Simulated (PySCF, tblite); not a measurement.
**C6H11NSi: geometry, infrared bands and NMR shifts**

Aim: predict the infrared bands and NMR shifts of C6H11NSi (`CN(C)C1=C[SiH2]C=C1`).

The runs use tblite 0.8.0 and PySCF 2.14.0, with density-fitted response routines of our own; the level of theory stands in each step. All values are computed, except where a source is named. Atoms are numbered from 0 throughout.

## 1. Starting geometry

19 atoms, charge 0, multiplicity 1; geometry from: force field or distance geometry start.

Bonds of the start (Å): C0–N1 1.44, N1–C2 1.44, N1–C3 1.46, C3–C4 1.30, C4–Si5 1.86, Si5–C6 1.84, C6–C7 1.30, C7–C3 1.43, C0–H8 1.10, C0–H9 1.13, C0–H10 1.13, C2–H11 1.11, C2–H12 1.12, C2–H13 1.11, C4–H14 1.07, Si5–H15 1.43, Si5–H16 1.46, C6–H17 1.08, C7–H18 1.12.

## 2. Geometry optimisation with GFN2-xTB

Job settings and geometry (Å):

```
{"job": {"kind": "relax", "xc": "GFN2-xTB", "basis": "xTB"}, "charge": 0, "multiplicity": 1}
C     -1.887100    -1.220800    -0.656200
N     -1.229800    -0.060600    -0.123700
C     -1.951100     1.096300     0.341800
C      0.227300    -0.008500    -0.003900
C      0.945100     0.466400    -0.972300
Si     2.722600     0.352700    -0.440000
C      2.220000    -0.389200     1.169800
C      0.918300    -0.472600     1.163500
H     -1.176400    -2.046500    -0.778800
H     -2.706200    -1.522800     0.064000
H     -2.379300    -0.899000    -1.620000
H     -1.204900     1.849800     0.660600
H     -2.476900     1.554100    -0.536600
H     -2.661100     0.859500     1.157000
H      0.625100     0.866300    -1.911500
H      3.515800    -0.521300    -1.250600
H      3.235700     1.710000    -0.290600
H      2.876000    -0.704400     1.973100
H      0.377100    -0.900300     2.047000
```

Launch:

```bash
$ OMP_NUM_THREADS=1 python probes_run.py task.json out
```

This one command runs all jobs of the session in turn.

Log:

```text
step      E/eV     max force
  0    -626.20155    3.942
  1    -626.43585    1.951
  2    -626.54008    0.615
  3    -626.58246    0.492
  4    -626.61364    0.435
  5    -626.62738    0.280
  6    -626.63785    0.202
  7    -626.64641    0.252
  8    -626.65446    0.234
  9    -626.66215    0.244
 10    -626.67052    0.205
 11    -626.67927    0.222
 12    -626.68750    0.217
 13    -626.69445    0.206
 14    -626.70072    0.192
 15    -626.70667    0.175
 16    -626.71197    0.188
 17    -626.71673    0.194
 18    -626.72182    0.234
 19    -626.72859    0.240
 20    -626.73761    0.233
 21    -626.74806    0.264
 22    -626.75828    0.266
 23    -626.76765    0.311
 24    -626.77708    0.299
 25    -626.78618    0.224
 26    -626.79178    0.269
 27    -626.79709    0.205
 28    -626.80115    0.145
 29    -626.80819    0.144
 30    -626.81118    0.160
 31    -626.81494    0.144
 32    -626.81759    0.124
 33    -626.82119    0.150
 34    -626.82433    0.126
 35    -626.82692    0.127
 36    -626.82930    0.125
 37    -626.83239    0.122
 38    -626.83603    0.147
 39    -626.83958    0.136
 40    -626.84276    0.138
 41    -626.84614    0.167
 42    -626.85004    0.163
 43    -626.85347    0.162
 44    -626.85576    0.104
 45    -626.85710    0.085
 46    -626.85821    0.078
 47    -626.85989    0.099
 48    -626.86233    0.116
 49    -626.86454    0.096
 50    -626.86625    0.093
 51    -626.86796    0.088
 52    -626.87010    0.107
 53    -626.87210    0.144
 54    -626.87388    0.136
 55    -626.87530    0.089
 56    -626.87669    0.057
 57    -626.87738    0.062
 58    -626.87818    0.068
 59    -626.87865    0.052
 60    -626.87912    0.053
 61    -626.87952    0.050
 62    -626.87991    0.050
 63    -626.88030    0.057
 64    -626.88075    0.049
 65    -626.88119    0.045
 66    -626.88153    0.034
 67    -626.88179    0.039
 68    -626.88207    0.038
 69    -626.88246    0.042
 70    -626.88298    0.052
 71    -626.88369    0.064
 72    -626.88476    0.092
 73    -626.88672    0.139
 74    -626.89061    0.201
 75    -626.89728    0.289
 76    -626.90844    0.369
 77    -626.91271    0.464
 78    -626.94214    0.647
 79    -626.97212    0.528
 80    -627.00274    0.471
 81    -627.01519    0.512
 82    -627.04469    0.265
 83    -627.05414    0.274
 84    -627.06467    0.295
 85    -627.07274    0.257
 86    -627.08423    0.187
 87    -627.08847    0.144
 88    -627.09236    0.161
 89    -627.09520    0.130
 90    -627.09863    0.154
 91    -627.10229    0.151
 92    -627.10660    0.174
 93    -627.11106    0.200
 94    -627.11542    0.165
 95    -627.11937    0.153
 96    -627.12296    0.161
 97    -627.12521    0.131
 98    -627.12675    0.116
 99    -627.12819    0.135
100    -627.12978    0.112
101    -627.13110    0.066
102    -627.13202    0.064
103    -627.13284    0.093
104    -627.13385    0.110
105    -627.13522    0.092
106    -627.13670    0.061
107    -627.13811    0.088
108    -627.13952    0.117
109    -627.14107    0.118
110    -627.14252    0.091
111    -627.14365    0.073
112    -627.14452    0.063
113    -627.14544    0.077
114    -627.14655    0.073
115    -627.14766    0.066
116    -627.14862    0.072
117    -627.14944    0.074
118    -627.15023    0.088
119    -627.15100    0.057
120    -627.15167    0.052
121    -627.15218    0.050
122    -627.15254    0.044
123    -627.15283    0.039
124    -627.15307    0.026
125    -627.15329    0.025
126    -627.15346    0.023
127    -627.15359    0.024
128    -627.15369    0.022
129    -627.15378    0.023
130    -627.15388    0.025
131    -627.15400    0.029
132    -627.15411    0.024
133    -627.15421    0.021
134    -627.15429    0.020
135    -627.15434    0.015
136    -627.15439    0.012
137    -627.15442    0.011
138    -627.15445    0.010
```

The steps of the relaxation: (not every step is listed)

```
step  energy from step 0 (eV)  largest force (eV/Å)
   0                   0.0000                3.9422
   1                  -0.2343                1.9506
   2                  -0.3385                0.6148
   3                  -0.3809                0.4924
   4                  -0.4121                0.4350
   5                  -0.4258                0.2796
   6                  -0.4363                0.2021
   7                  -0.4449                0.2516
   8                  -0.4529                0.2341
  20                  -0.5361                0.2332
  32                  -0.6160                0.1236
  44                  -0.6542                0.1040
  56                  -0.6751                0.0573
  68                  -0.6805                0.0382
  80                  -0.8012                0.4713
  92                  -0.9050                0.1739
 104                  -0.9323                0.1098
 116                  -0.9471                0.0721
 128                  -0.9521                0.0216
 133                  -0.9527                0.0209
 134                  -0.9527                0.0200
 135                  -0.9528                0.0153
 136                  -0.9528                0.0116
 137                  -0.9529                0.0106
 138                  -0.9529                0.0099
```

Close pairs (by a distance rule), those that changed most:

```csv
bond,before (Å),after (Å),change (Å)
N1–C3,1.463,1.381,-0.082
C3–C4,1.296,1.356,+0.060
Si5–C6,1.842,1.886,+0.043
C7–H18,1.121,1.081,-0.040
C0–H9,1.132,1.093,-0.039
C3–C7,1.434,1.470,+0.036
Si5–H15,1.432,1.466,+0.034
C0–H10,1.129,1.099,-0.030
```

The final coordinates are the input of the step that follows.

## 3. Harmonic vibrations with GFN2-xTB

Job settings and geometry (Å):

```
{"job": {"kind": "ir", "xc": "GFN2-xTB", "basis": "xTB"}, "charge": 0, "multiplicity": 1}
C     -1.911140    -1.240836     0.147556
N     -1.203941     0.017065     0.198393
C     -1.959063     1.108360    -0.365839
C      0.171840     0.053898     0.089669
C      0.896466     0.995371    -0.563031
Si     2.720942     0.686670    -0.339807
C      2.301189    -0.811025     0.726417
C      0.977056    -0.933620     0.822879
H     -1.307620    -2.045063     0.555382
H     -2.830141    -1.162870     0.733411
H     -2.181183    -1.506807    -0.883798
H     -1.509468     2.053167    -0.065627
H     -2.004309     1.068737    -1.462693
H     -2.976593     1.066843     0.024617
H      0.443494     1.778875    -1.144054
H      3.439127     0.337262    -1.569418
H      3.456616     1.704809     0.416821
H      2.974250    -1.475733     1.242000
H      0.492674    -1.685852     1.429659
```

Log:

```text
mode    cm-1     km/mol
  1      76.5      2.69
  2      92.4      2.82
  3     133.7      1.48
  4     194.7      0.63
  5     227.2      6.26
  6     264.9      5.05
  7     304.8      6.38
  8     362.0      5.42
  9     441.6      4.47
 10     469.1     18.61
 11     488.2     80.38
 12     498.5      3.53
 13     557.3     24.90
 14     578.0     14.78
 15     623.2    113.53
 16     724.5     35.09
 17     756.1     70.54
 18     772.9     40.00
 19     788.8    234.90
 20     861.4     10.95
 21     869.1    133.74
 22     908.5      0.50
 23     982.7     18.65
 24    1046.3      4.08
 25    1086.4      3.53
 26    1121.8      3.69
 27    1123.9     33.63
 28    1135.8     25.49
 29    1210.0     21.62
 30    1255.5     10.33
 31    1305.8      3.84
 32    1374.1     46.51
 33    1411.2      1.59
 34    1426.2      1.07
 35    1473.9      5.66
 36    1483.8      7.57
 37    1493.7      2.69
 38    1498.7      8.76
 39    1562.6    303.91
 40    1617.6     50.20
 41    2214.1    514.41
 42    2226.2    256.38
 43    2882.6     24.29
 44    2886.3    117.13
 45    2971.3     50.41
 46    2997.5     52.33
 47    3023.2     19.71
 48    3049.7     49.03
 49    3067.6     24.64
 50    3093.8     66.08
 51    3113.4     47.87
```

Hardware: 1 thread of AMD EPYC, shared host.

Which atoms move in the most intense modes:

```csv
cm⁻¹,km/mol,atoms
488,80.4,"H15 27 %, H16 25 %, Si5 16 %"
623,113.5,"H15 42 %, H16 38 %"
789,234.9,"H16 26 %, H15 25 %, C6 17 %, Si5 17 %"
869,133.7,"C4 46 %, Si5 17 %, H14 15 %, C7 12 %"
1563,303.9,"C3 45 %, C4 23 %"
2214,514.4,"H16 56 %, H15 40 %"
2226,256.4,"H15 57 %, H16 41 %"
2886,117.1,"H12 67 %, H10 24 %"
```

## 4. NMR shieldings: PBE0/pcSseg-1

The job, as its differences from that of step 3:

```diff
@@ -1,2 +1,2 @@
-{"job": {"kind": "ir", "xc": "GFN2-xTB", "basis": "xTB"}, "charge": 0, "multiplicity": 1}
+{"job": {"kind": "nmr", "xc": "PBE0", "basis": "pcSseg-1"}, "charge": 0, "multiplicity": 1}
 C     -1.911140    -1.240836     0.147556
```

With the program's defaults for keys left out, this is: GIAO PBE0/pcSseg-1 NMR shielding, non-relativistic, gas phase.

Log:

```text
coarse grid: 16024 points
cycle   1  E = -578.8249762972  dE =  1.094e+00  |g| = 4.943e-01  |ddm| = 3.982e+00
cycle   2  E = -578.7763734045  dE =  4.860e-02  |g| = 6.542e-01  |ddm| = 1.134e+00
cycle   3  E = -578.8862049862  dE = -1.098e-01  |g| = 1.348e-01  |ddm| = 7.233e-01
cycle   4  E = -578.8904402389  dE = -4.235e-03  |g| = 4.399e-02  |ddm| = 1.779e-01
cycle   5  E = -578.8909352681  dE = -4.950e-04  |g| = 8.815e-03  |ddm| = 5.701e-02
cycle   6  E = -578.8909516774  dE = -1.641e-05  |g| = 3.576e-03  |ddm| = 1.202e-02
cycle   7  E = -578.8909546734  dE = -2.996e-06  |g| = 1.043e-03  |ddm| = 3.808e-03
final grid: 149264 points
cycle   8  E = -578.9376334892  dE = -4.354e-05  |g| = 8.396e-03  |ddm| = 3.801e-02
cycle   9  E = -578.9376253835  dE =  8.106e-06  |g| = 9.991e-03  |ddm| = 1.902e-02
cycle  10  E = -578.9376518367  dE = -2.645e-05  |g| = 1.723e-03  |ddm| = 1.138e-02
cycle  11  E = -578.9376525310  dE = -6.943e-07  |g| = 3.698e-04  |ddm| = 1.833e-03
cycle  12  E = -578.9376525611  dE = -3.012e-08  |g| = 1.103e-04  |ddm| = 4.027e-04
cycle  13  E = -578.9376525636  dE = -2.536e-09  |g| = 4.446e-05  |ddm| = 1.264e-04
cycle  14  E = -578.9376525641  dE = -4.687e-10  |g| = 1.611e-05  |ddm| = 6.010e-05
converged SCF energy = -578.9376525641

GIAO shielding tensors (ppm)
atom      isotropic    diamagn.    paramagn.     s11        s22        s33       span
  0 C      146.022     246.819    -100.797    123.989    129.895    184.183     60.195
  1 N      179.691     329.768    -150.077    114.608    195.383    229.083    114.476
  2 C      145.365     247.290    -101.925    124.404    129.595    182.096     57.692
  3 C       16.880     255.734    -238.854    -87.761     34.225    104.178    191.940
  4 C      101.375     258.318    -156.943     31.628     96.172    176.326    144.698
  5 Si     393.051     882.112    -489.061    334.200    392.103    452.850    118.649
  6 C       48.169     259.626    -211.456    -64.922     36.642    172.788    237.709
  7 C       34.914     254.732    -219.817    -86.923     52.120    139.546    226.469
  8 H       28.242      31.551      -3.310     22.858     28.450     33.417     10.559
  9 H       28.962      29.935      -0.973     24.869     26.478     35.538     10.669
 10 H       29.268      30.251      -0.983     25.412     26.603     35.790     10.379
 11 H       28.634      31.272      -2.638     24.347     27.242     34.314      9.967
 12 H       29.078      30.763      -1.685     25.649     26.659     34.926      9.277
 13 H       29.106      29.990      -0.884     24.615     27.495     35.207     10.592
 14 H       27.865      34.356      -6.492     24.426     27.877     31.291      6.865
 15 H       26.950      29.007      -2.057     23.792     24.659     32.398      8.606
 16 H       27.002      28.858      -1.857     23.728     24.619     32.659      8.931
 17 H       25.262      30.236      -4.973     24.082     25.061     26.643      2.561
 18 H       24.418      32.974      -8.556     21.821     22.083     29.349      7.528
```

Wall time 2.1 min (1 thread of AMD EPYC, shared host); peak memory 0.87 GiB.

Shifts follow as δ = σ(reference) − σ, with reference shieldings (ppm) from runs at the same level and on the same kind of geometry: ¹H TMS 31.72, ¹³C TMS 186.9, ²⁹Si TMS 349.2, ¹⁵N NH3 267.7. The references are single molecules in the gas phase, so shifts against H2O, NH3 or PH3 are not on the usual liquid scales. Atoms listed in one row are averaged.

```
                     atoms                                                  environment  σ (ppm)  δ (ppm)  δ scaled to CDCl3
                        C3                               alkene carbon bearing nitrogen     16.9    170.0              164.0
                        C7                                                    alkene CH     34.9    152.0              146.4
                        C6                                                    alkene CH     48.2    138.8              133.5
                        C4                β carbon of an enol-ether or enamine type C=C    101.4     85.5               81.6
                    C0, C2                                    methyl carbon bonded to N    145.7     41.2               38.3
                       H18                                     hydrogen on an alkene CH    24.42     7.30               6.99
                       H17                                     hydrogen on an alkene CH    25.26     6.45               6.19
                  H15, H16    hydrogen on a silicon bonded to 2 C, in a 5-membered ring    26.98     4.74                  –
                       H14  hydrogen on a β carbon of an enol-ether or enamine type C=C    27.86     3.85               3.74
H8, H9, H10, H11, H12, H13                      hydrogen on a methyl carbon bonded to N    28.88     2.84               2.78
                        N1                                             enamine nitrogen    179.7     88.0                  –
                       Si5             silicon bonded to 2 C, 2 H, in a 5-membered ring    393.1    -43.9                  –
```

The scaled column applies a straight-line fit of computed shieldings to shifts measured in CDCl3 (root-mean-square error 0.16 ppm for H, 1.9 ppm for C).

Charges from the same density, by scheme (e):

```csv
atoms,Mulliken,IAO,Hirshfeld,ESP fit
"C0, C2",-0.08,-0.30,-0.06,-0.37
N1,-0.68,-0.17,-0.05,-0.16
C3,0.18,0.11,0.05,0.41
C4,-0.43,-0.56,-0.21,-0.66
Si5,0.74,0.76,0.32,0.57
C6,-0.35,-0.42,-0.14,-0.39
C7,-0.11,-0.14,-0.05,-0.22
```

Mayer bond orders: C0–N1 0.97, N1–C2 0.98, N1–C3 1.00, C3–C4 1.73, C4–Si5 0.93, Si5–C6 0.88, C6–C7 1.89, C7–C3 1.05.

Ring of atoms C3, C4, Si5, C6, C7: NICS(0) -0.3, NICS(1) -2.1, NICS(1)zz 1.0 ppm.

## 5. Summary of results

| quantity | value |
| --- | --- |
| strongest single infrared mode (GFN2-xTB) | 2214 cm⁻¹, 514 km/mol |
| zero-point energy (GFN2-xTB) | 94.5 kcal/mol |
| ¹³C shifts against TMS (PBE0/pcSseg-1) | 170.0, 152.0, 138.8, 85.5, 41.2 ppm |
| ¹H shifts against TMS (PBE0/pcSseg-1) | 7.30, 6.45, 4.74, 3.85, 2.84 ppm |
| ¹⁵N shifts against NH3 (PBE0/pcSseg-1) | 88.0 ppm |
| ²⁹Si shifts against TMS (PBE0/pcSseg-1) | -43.9 ppm |

**Reading.** Relaxing lowered the energy by 0.953 eV in 138 steps; the bonded pair that moved most is N1–C3, from 1.463 to 1.381 Å. No mode is imaginary among the 51: a minimum at this level. The strongest single mode, at 2214 cm⁻¹, moves mainly H16 and H15. Unscaled tight-binding wavenumbers are off by several per cent, some by more. Its intensities can rank the bands wrongly.
